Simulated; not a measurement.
# Cu2Sb: the cost of one run

Computed with an electronic-structure code (DFT PBE, scalar-relativistic, plane waves, PAW, unless a step's input says otherwise).

### Step 1. The starting structure

Symmetry: P6/mmm, No. 191, hexagonal system. The conventional cell has a = 4.249 Å, b = 4.249 Å, c = 2.989 Å, α = 90.00°, β = 90.00°, γ = 120.00°. Cu (site symmetry -6m2) has 3 Cu at 2.45 Å as nearest neighbours. Sb (site symmetry 6/mmm) has 12 Cu at 2.87 Å and 2 Sb at 2.99 Å as nearest neighbours.

Structure file:

```
CELL_PARAMETERS angstrom
4.24945 0.00000 0.00000
-2.12472 3.68013 0.00000
0.00000 0.00000 2.98891
ATOMIC_POSITIONS crystal
Cu 0.33333 0.66667 0.50000
Cu 0.66667 0.33333 0.50000
Sb 0.00000 0.00000 0.00000
```

(A quick probe on a coarse mesh, which set the mesh and smearing, is not shown.)

### Step 3. A loose first relaxation

Input file input.yaml:

```yaml
crystal:
  lattice:
    - [4.2494467477, 0.0, 0.0]
    - [-2.1247233739, 3.6801288356, 0.0]
    - [0.0, 0.0, 2.9889087136]
  atoms:
    - { symbol: Cu, position: [0.3333333333, 0.6666666667, 0.5] }
    - { symbol: Cu, position: [0.6666666667, 0.3333333333, 0.5] }
    - { symbol: Sb, position: [0.0, 0.0, 0.0] }
basis:
  ecutwfc: 420
kpoints:
  mp_grid: { grid: [6, 6, 6] }
hamiltonian:
  xc: pbe
scf:
  occupations: { method: gaussian, width: 0.1 }
  lower_state_search: "off"
output:
  forces: true
  stress: true
  eigenvalues: true
relax:
  adjacent_minimum: "off"
  f_tol: 0.04
  max_steps: 70
  cell: { stress_tol: 0.4 }
```

Started as:

```bash
dft run input.yaml --threads 1 --pin off --max-ram 2560MiB --backend cpu --events-out ev --progress --plain --runs-dir out
```

Q: Estimate wall time and peak memory on 1 thread of Arm Neoverse V1, shared host.

About 28 s, with a peak of 0.35 GiB.
